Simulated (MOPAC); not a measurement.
# One shape, several levels: CH3NOTe (SMILES [H]/N=C(/O)[TeH])

Wanted: a comparison of 3 runs (PM3, PM6, PM7) of CH3NOTe. 

The results are computed with MOPAC 23.2.5.

2 further runs of the same task are left out: 2 that didn't finish.

### Step 1. The molecule

CH3NOTe has 7 atoms, charge 0, and is taken as a singlet. As SMILES, `[H]/N=C(/O)[TeH]`. Geometry: a GFN2-xTB relaxation, a rough one for these elements and not checked as a minimum. This is one conformer, not always the lowest.

Bond lengths: N1–C2 1.250 Å, C2–O3 1.336 Å, C2–Te4 2.137 Å, N1–H5 1.010 Å, O3–H6 0.970 Å, Te4–H7 1.648 Å. Angles: N1–C2–O3 120.2°, N1–C2–Te4 133.1°, O3–C2–Te4 106.6°, C2–N1–H5 117.2°, C2–O3–H6 109.3°, C2–Te4–H7 91.8°.

### Step 2. Energy and forces at PM3 (run 1)

The input, job.mop:

```
DISP BONDS GRADIENTS 1SCF PM3 AUX(PRECISION=6) T=10M THREADS=1
CH3NOTe gradient

N      0.550920 +1    -0.963900 +1    -0.502350 +1
C      0.133960 +1    -0.075970 +1     0.272320 +1
O      0.508480 +1    -0.071690 +1     1.554970 +1
Te    -1.164890 +1     1.600620 +1     0.009240 +1
H      0.238420 +1    -0.923980 +1    -1.462090 +1
H      1.101600 +1    -0.821760 +1     1.717550 +1
H     -1.368500 +1     1.256680 +1    -1.589630 +1
```

On the command line:

```bash
$ mopac job.mop
```

job.out:

```text
MOPAC v23.2.5
PM3 CALCULATION RESULTS
[...]
           Empirical Formula: C H3 N O Te  =     7 atoms
      MOLECULAR POINT GROUP   :   Cs
[...]
     SCF FIELD WAS ACHIEVED
[...]
                              SUM =         -7.23532 KCAL/MOL = FINAL HEAT OF FORMATION
          TOTAL ENERGY            =       -789.52375 EV
          ELECTRONIC ENERGY       =      -2179.33136 EV
          CORE-CORE REPULSION     =       1389.80762 EV
          COSMO AREA              =        114.68 SQUARE ANGSTROMS
          COSMO VOLUME            =        102.79 CUBIC ANGSTROMS
          GRADIENT NORM           =        104.47307          =       39.48711 PER ATOM
          IONIZATION POTENTIAL    =          8.926914 EV
          HOMO LUMO ENERGIES (EV) =         -8.927 -1.744
          NO. OF FILLED LEVELS    =         12
          MOLECULAR WEIGHT        =        172.6408         POINT GROUP:  Cs
[...]
                             CARTESIAN COORDINATES
   1    N        0.550920000    -0.963900000    -0.502350000
   2    C        0.133960000    -0.075970000     0.272320000
   3    O        0.508480000    -0.071690000     1.554970000
   4   Te       -1.164890000     1.600620000     0.009240000
   5    H        0.238420000    -0.923980000    -1.462090000
   6    H        1.101600000    -0.821760000     1.717550000
   7    H       -1.368500000     1.256680000    -1.589630000
           Empirical Formula: C H3 N O Te  =     7 atoms
      MOLECULAR POINT GROUP   :   Cs
[...]
              NET ATOMIC CHARGES AND DIPOLE CONTRIBUTIONS
  ATOM NO.   TYPE          CHARGE      No. of ELECS.   s-Pop       p-Pop
    1          N          -0.190137        5.1901     1.58092     3.60922
    2          C          -0.087171        4.0872     1.27444     2.81273
    3          O          -0.248384        6.2484     1.80076     4.44763
    4         Te           0.316352        5.6836     1.95025     3.73340
    5          H           0.091360        0.9086     0.90864
    6          H           0.205338        0.7947     0.79466
    7          H          -0.087358        1.0874     1.08736
 DIPOLE           X         Y         Z       TOTAL
 POINT-CHG.    -1.171     1.687     0.223     2.065
 HYBRID        -0.164    -0.095    -0.801     0.823
 SUM           -1.334     1.592    -0.578     2.156
[...]
 * JOB ENDED NORMALLY *
[...]
```

It took 0.04 s on 1 thread of Intel Xeon Platinum 8259CL at 2.50GHz (Skylake/Cascade Lake), shared host.

### Step 3. Energy and forces at PM6 (run 2)

The input, calc.mop:

```
PM6 1SCF BONDS GRADIENTS DISP AUX(PRECISION=6) THREADS=1
CH3NOTe, PM6

N      0.550920 1    -0.963900 1    -0.502350 1
C      0.133960 1    -0.075970 1     0.272320 1
O      0.508480 1    -0.071690 1     1.554970 1
Te    -1.164890 1     1.600620 1     0.009240 1
H      0.238420 1    -0.923980 1    -1.462090 1
H      1.101600 1    -0.821760 1     1.717550 1
H     -1.368500 1     1.256680 1    -1.589630 1
```

On the command line:

```bash
$ mopac calc.mop
```

calc.out:

```text
MOPAC v23.2.5
PM6 CALCULATION RESULTS
[...]
           Empirical Formula: C H3 N O Te  =     7 atoms
      MOLECULAR POINT GROUP   :   Cs
[...]
     SCF FIELD WAS ACHIEVED
[...]
                              SUM =        -13.07181 KCAL/MOL = FINAL HEAT OF FORMATION
          TOTAL ENERGY            =       -935.92744 EV
          ELECTRONIC ENERGY       =      -2297.97147 EV
          CORE-CORE REPULSION     =       1362.04403 EV
          COSMO AREA              =        114.68 SQUARE ANGSTROMS
          COSMO VOLUME            =        102.79 CUBIC ANGSTROMS
          GRADIENT NORM           =        123.70855          =       46.75744 PER ATOM
          IONIZATION POTENTIAL    =          8.988036 EV
          HOMO LUMO ENERGIES (EV) =         -8.988 -0.496
          NO. OF FILLED LEVELS    =         12
          MOLECULAR WEIGHT        =        172.6408         POINT GROUP:  Cs
[...]
                             CARTESIAN COORDINATES
   1    N        0.550920000    -0.963900000    -0.502350000
   2    C        0.133960000    -0.075970000     0.272320000
   3    O        0.508480000    -0.071690000     1.554970000
   4   Te       -1.164890000     1.600620000     0.009240000
   5    H        0.238420000    -0.923980000    -1.462090000
   6    H        1.101600000    -0.821760000     1.717550000
   7    H       -1.368500000     1.256680000    -1.589630000
           Empirical Formula: C H3 N O Te  =     7 atoms
      MOLECULAR POINT GROUP   :   Cs
[...]
              NET ATOMIC CHARGES AND DIPOLE CONTRIBUTIONS
  ATOM NO.   TYPE          CHARGE      No. of ELECS.   s-Pop       p-Pop
    1          N          -0.524234        5.5242     1.67685     3.84738
    2          C           0.257271        3.7427     1.10956     2.63317
    3          O          -0.433405        6.4334     1.80182     4.63159
    4         Te          -0.010979        6.0110     1.93402     4.07696
    5          H           0.252320        0.7477     0.74768
    6          H           0.326242        0.6738     0.67376
    7          H           0.132787        0.8672     0.86721
 DIPOLE           X         Y         Z       TOTAL
 POINT-CHG.    -1.076     0.792    -1.731     2.186
 HYBRID         0.100    -0.518    -0.969     1.103
 SUM           -0.976     0.274    -2.699     2.883
[...]
 * JOB ENDED NORMALLY *
[...]
```

Wall time 0.04 s (1 thread of Intel Xeon Platinum 8259CL at 2.50GHz (Skylake/Cascade Lake), shared host).

### Step 4. Energy and gradient at PM7 (run 3)

The input, job.mop:

```
PM7 1SCF DISP GRADIENTS BONDS AUX(PRECISION=9) THREADS=1
CH3NOTe, PM7

N 0.550920 1 -0.963900 1 -0.502350 1
C 0.133960 1 -0.075970 1 0.272320 1
O 0.508480 1 -0.071690 1 1.554970 1
Te -1.164890 1 1.600620 1 0.009240 1
H 0.238420 1 -0.923980 1 -1.462090 1
H 1.101600 1 -0.821760 1 1.717550 1
H -1.368500 1 1.256680 1 -1.589630 1
```

On the command line:

```bash
$ mopac job.mop
```

job.out:

```text
MOPAC v23.2.5
PM7 CALCULATION RESULTS
[...]
           Empirical Formula: C H3 N O Te  =     7 atoms
      MOLECULAR POINT GROUP   :   Cs
[...]
     SCF FIELD WAS ACHIEVED
[...]
                              SUM =          4.37917 KCAL/MOL = FINAL HEAT OF FORMATION
          TOTAL ENERGY            =       -900.77900 EV
          ELECTRONIC ENERGY       =      -2328.57120 EV
          CORE-CORE REPULSION     =       1427.79220 EV
          COSMO AREA              =        114.68 SQUARE ANGSTROMS
          COSMO VOLUME            =        102.79 CUBIC ANGSTROMS
          GRADIENT NORM           =         99.96568          =       37.78348 PER ATOM
          IONIZATION POTENTIAL    =          8.409611 EV
          HOMO LUMO ENERGIES (EV) =         -8.410  0.705
          NO. OF FILLED LEVELS    =         12
          MOLECULAR WEIGHT        =        172.6408         POINT GROUP:  Cs
[...]
                             CARTESIAN COORDINATES
   1    N        0.550920000    -0.963900000    -0.502350000
   2    C        0.133960000    -0.075970000     0.272320000
   3    O        0.508480000    -0.071690000     1.554970000
   4   Te       -1.164890000     1.600620000     0.009240000
   5    H        0.238420000    -0.923980000    -1.462090000
   6    H        1.101600000    -0.821760000     1.717550000
   7    H       -1.368500000     1.256680000    -1.589630000
           Empirical Formula: C H3 N O Te  =     7 atoms
      MOLECULAR POINT GROUP   :   Cs
[...]
              NET ATOMIC CHARGES AND DIPOLE CONTRIBUTIONS
  ATOM NO.   TYPE          CHARGE      No. of ELECS.   s-Pop       p-Pop
    1          N          -0.617183        5.6172     1.72853     3.88865
    2          C           0.330737        3.6693     1.15105     2.51821
    3          O          -0.440337        6.4403     1.83524     4.60510
    4         Te          -0.046066        6.0461     1.85897     4.18710
    5          H           0.277622        0.7224     0.72238
    6          H           0.343158        0.6568     0.65684
    7          H           0.152069        0.8479     0.84793
 DIPOLE           X         Y         Z       TOTAL
 POINT-CHG.    -1.104     0.866    -1.649     2.165
 HYBRID         0.283    -0.894    -1.289     1.594
 SUM           -0.821    -0.028    -2.938     3.050
[...]
 * JOB ENDED NORMALLY *
[...]
```

Wall time 0.04 s (1 thread of Intel Xeon Platinum 8259CL at 2.50GHz (Skylake/Cascade Lake), shared host).

### Step 5. All runs side by side

```
run  level  heat of formation (kcal/mol)  dipole moment (D)  HOMO energy (eV)  LUMO energy (eV)  wall time
  1    PM3                         -7.24               2.16             -8.93             -1.74     0.04 s
  2    PM6                        -13.07               2.88             -8.99             -0.50     0.04 s
  3    PM7                          4.38               3.05             -8.41              0.70     0.04 s
```

### Step 6. Summary of results

```
                                        quantity         value
                             run 3: total energy  -33.10302 Eh
                            run 3: dipole moment        3.05 D
                              run 3: HOMO energy      -8.41 eV
                              run 3: LUMO energy       0.70 eV
                            run 3: HOMO–LUMO gap       9.12 eV
                        run 3: dispersion energy  -0.46 kJ/mol
run 3: heat of formation at this unrelaxed shape  4.4 kcal/mol
                 run 3: largest force on an atom    2.743 eV/Å
```

In words: The dipole moment (its size) runs from 2.16 D (PM3) to 3.05 D (PM7). The HOMO–LUMO gap runs from 7.18 eV (PM3) to 9.12 eV (PM7). Force-field and semi-empirical energies have zeros of their own, so their totals don't compare. All runs together took 0.12 s, the longest 0.04 s.
